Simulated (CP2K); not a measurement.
# C2H5BN (SMILES B[N]C=C): PM6

Aim: the vertical electron affinity of C2H5BN at PM6, from 2 runs. 

The calculation is run with CP2K 2026.2.

6 further runs of the same task are left out: 3 that didn't finish, 3 set aside as unsound or not needed.

## 1. The molecule

C2H5BN: 9 atoms, total charge 0, spin state doublet. SMILES: `B[N]C=C`. Geometry: relaxed at PBE0-D4/def2-TZVP.

Bond lengths: B1–N2 1.342 Å, N2–C3 1.284 Å, C3–C4 1.392 Å, B1–H5 1.202 Å, B1–H6 1.202 Å, C3–H7 1.093 Å, C4–H8 1.082 Å, C4–H9 1.083 Å. Angles: B1–N2–C3 179.9°, N2–C3–C4 123.6°, N2–B1–H5 119.4°, N2–B1–H6 119.4°, N2–C3–H7 118.2°, C4–C3–H7 118.1°, C3–C4–H8 120.6°, C3–C4–H9 120.2°, H5–B1–H6 121.3°, H8–C4–H9 119.2°.

## 2. The energy at PM6

run.inp reads:

```
&GLOBAL
  PROJECT_NAME run
  RUN_TYPE ENERGY
  PRINT_LEVEL MEDIUM
&END GLOBAL

&FORCE_EVAL
  METHOD Quickstep
  &DFT
    MULTIPLICITY 2
    UNRESTRICTED_KOHN_SHAM T
    &QS
      METHOD PM6
      EPS_DEFAULT 1.0E-10
      &SE
        &COULOMB
          CUTOFF [angstrom] 50
          RC_RANGE [angstrom] 0
        &END COULOMB
        &EXCHANGE
          CUTOFF [angstrom] 50
          RC_RANGE [angstrom] 0
        &END EXCHANGE
      &END SE
    &END QS
    &POISSON
      PERIODIC NONE
      POISSON_SOLVER ANALYTIC
    &END POISSON
    &SCF
      SCF_GUESS ATOMIC
      EPS_SCF 1.0E-06
      MAX_SCF 100
      ADDED_MOS 4
      &DIAGONALIZATION
        ALGORITHM STANDARD
      &END DIAGONALIZATION
      &MIXING
        METHOD DIRECT_P_MIXING
        ALPHA 0.4
      &END MIXING
    &END SCF
    &PRINT
      &MOMENTS
        PERIODIC F
        REFERENCE COM
        MAX_MOMENT 1
      &END MOMENTS
      &MO ON
        ENERGIES T
        OCCUPATION_NUMBERS T
        NDIGITS 6
        &EACH
          QS_SCF 0
        &END EACH
        ADD_LAST NUMERIC
      &END MO
      &HIRSHFELD OFF
      &END HIRSHFELD
    &END PRINT
  &END DFT
  &SUBSYS
    &CELL
      ABC 15.2 16.6 14
      PERIODIC NONE
    &END CELL
    &COORD
      B      6.423150     9.978000     7.001550
      N      6.801350     8.690900     7.005750
      C      7.161550     7.458800     7.009850
      C      8.448750     7.032600     7.324250
      H      5.986850    10.467200     8.008750
      H      6.528850    10.620100     5.991250
      H      6.416350     6.701400     6.752350
      H      8.698350     5.979900     7.312350
      H      9.213150     7.753700     7.584250
    &END COORD
  &END SUBSYS
&END FORCE_EVAL
```

The run is started by

```sh
$ OMP_NUM_THREADS=1 cp2k.psmp -i run.inp > run.out 2>&1
```

The program printed:

```text
CP2K| version string:                                       CP2K version 2026.2
[...]
 GLOBAL| Method name                                                        CP2K
[...]
 GLOBAL| Run type                                                         ENERGY
[...]
                             - Atoms:                                          9
[...]
                             - Spherical basis functions:                     21
[...]
 Number of electrons:                                                         11
[...]
     1 P_Mix/Diag. 0.40E+00    0.0     0.38291901       -14.0342162081 -1.40E+01
[...]
    23 DIIS/Diag.  0.15E-06    0.0     0.00000074       -20.0816632931  3.20E-14
  *** SCF run converged in    23 steps ***
  Core-core repulsion energy [eV]:                           1171.08126445561766
  Core Hamiltonian energy [eV]:                              -851.06336202538114
  Two-electron integral energy [eV]:                        -1732.93550155134722
  Electronic energy [eV]:                                   -1717.53111280105486
  Total energy [eV]:                                         -546.44984834543709
  Atomic reference energy [eV]:                               548.02849464291012
  Heat of formation [kcal/mol]:                                36.40445133684608
[...]
 SE_DIPOLE| Moment [Debye]         -0.62490934       1.75115046      -0.03646582
 SE_DIPOLE| Derivative [a.u.]       0.00000000       0.00000000       0.00000000
 ENERGY| Total FORCE_EVAL ( QS ) energy [hartree]            -20.081663293055040
[...]
```

It took 1.6 s on 1 thread of Intel Xeon at 2.70GHz, shared host; peak memory 0.18 GiB.

## 3. The singlet anion

mol.inp reads:

```
&GLOBAL
  PROJECT mol
  RUN_TYPE ENERGY
  PRINT_LEVEL MEDIUM
&END
&FORCE_EVAL
  METHOD QUICKSTEP
  &DFT
    CHARGE -1
    &QS
      METHOD PM6
      EPS_DEFAULT 1.0E-10
      &SE
        &COULOMB
          CUTOFF [angstrom] 50
          RC_RANGE [angstrom] 0
        &END
        &EXCHANGE
          CUTOFF [angstrom] 50
          RC_RANGE [angstrom] 0
        &END
      &END
    &END
    &POISSON
      PERIODIC NONE
      POISSON_SOLVER ANALYTIC
    &END
    &SCF
      SCF_GUESS ATOMIC
      EPS_SCF 1.0E-06
      MAX_SCF 100
      ADDED_MOS 4
      &DIAGONALIZATION
        ALGORITHM STANDARD
      &END
      &MIXING
        METHOD DIRECT_P_MIXING
        ALPHA 0.4
      &END
    &END
    &PRINT
      &MOMENTS
        PERIODIC F
        REFERENCE COM
        MAX_MOMENT 1
      &END
      &MO ON
        ENERGIES T
        OCCUPATION_NUMBERS T
        NDIGITS 6
        &EACH
          QS_SCF 0
        &END
        ADD_LAST NUMERIC
      &END
      &HIRSHFELD OFF
      &END
    &END
  &END
  &SUBSYS
    &CELL
      ABC 15.2 16.6 14
      PERIODIC NONE
    &END
    &COORD
      B      6.423150     9.978000     7.001550
      N      6.801350     8.690900     7.005750
      C      7.161550     7.458800     7.009850
      C      8.448750     7.032600     7.324250
      H      5.986850    10.467200     8.008750
      H      6.528850    10.620100     5.991250
      H      6.416350     6.701400     6.752350
      H      8.698350     5.979900     7.312350
      H      9.213150     7.753700     7.584250
    &END
  &END
&END
```

The run is started by

```sh
$ OMP_NUM_THREADS=1 cp2k.psmp -i mol.inp > mol.out 2>&1
```

The program printed:

```text
CP2K| version string:                                       CP2K version 2026.2
[...]
 GLOBAL| Method name                                                        CP2K
[...]
 GLOBAL| Run type                                                         ENERGY
[...]
                             - Atoms:                                          9
[...]
                             - Spherical basis functions:                     21
[...]
 Number of electrons:                                                         22
[...]
     1 P_Mix/Diag. 0.40E+00    0.0     0.77900711       -14.1726637997 -1.42E+01
[...]
    17 DIIS/Diag.  0.36E-06    0.0     0.00000066       -20.1330300679 -8.97E-12
  *** SCF run converged in    17 steps ***
  Core-core repulsion energy [eV]:                           1171.08126445561766
  Core Hamiltonian energy [eV]:                              -882.03987040077470
  Two-electron integral energy [eV]:                        -1673.77800685675425
  Electronic energy [eV]:                                   -1718.92887382915183
  Total energy [eV]:                                         -547.84760937353406
  Atomic reference energy [eV]:                               548.02849464291012
  Heat of formation [kcal/mol]:                                 4.17131373702492
[...]
 SE_DIPOLE| Moment [Debye]          1.04031750       1.52976874       0.39529669
 SE_DIPOLE| Derivative [a.u.]       0.00000000       0.00000000       0.00000000
 ENERGY| Total FORCE_EVAL ( QS ) energy [hartree]            -20.133030067911669
[...]
```

Wall time 1.3 s (1 thread of Intel Xeon at 2.70GHz, shared host); peak memory 0.19 GiB.

## 4. Summary of results

Level: PM6.

| quantity | value |
| --- | --- |
| doublet C2H5BN: total energy | -20.08166 Eh |
| doublet C2H5BN: dipole moment | 1.86 D |
| doublet C2H5BN: HOMO energy (highest over α and β) | -9.49 eV |
| doublet C2H5BN: LUMO energy (lowest over α and β) | -0.75 eV |
| doublet C2H5BN: heat of formation | 36.4 kcal/mol |
| singlet anion: total energy | -20.13303 Eh |
| singlet anion: HOMO energy | -2.08 eV |
| singlet anion: LUMO energy | 6.70 eV |
| singlet anion: HOMO–LUMO gap | 8.79 eV |
| singlet anion: heat of formation | 4.2 kcal/mol |
| vertical electron affinity (to the singlet anion) | 1.398 eV |

In words: At fixed nuclei the extra electron is bound by 1.40 eV (135 kJ/mol). A minimal valence basis can't be trusted even for the sign of an electron affinity.
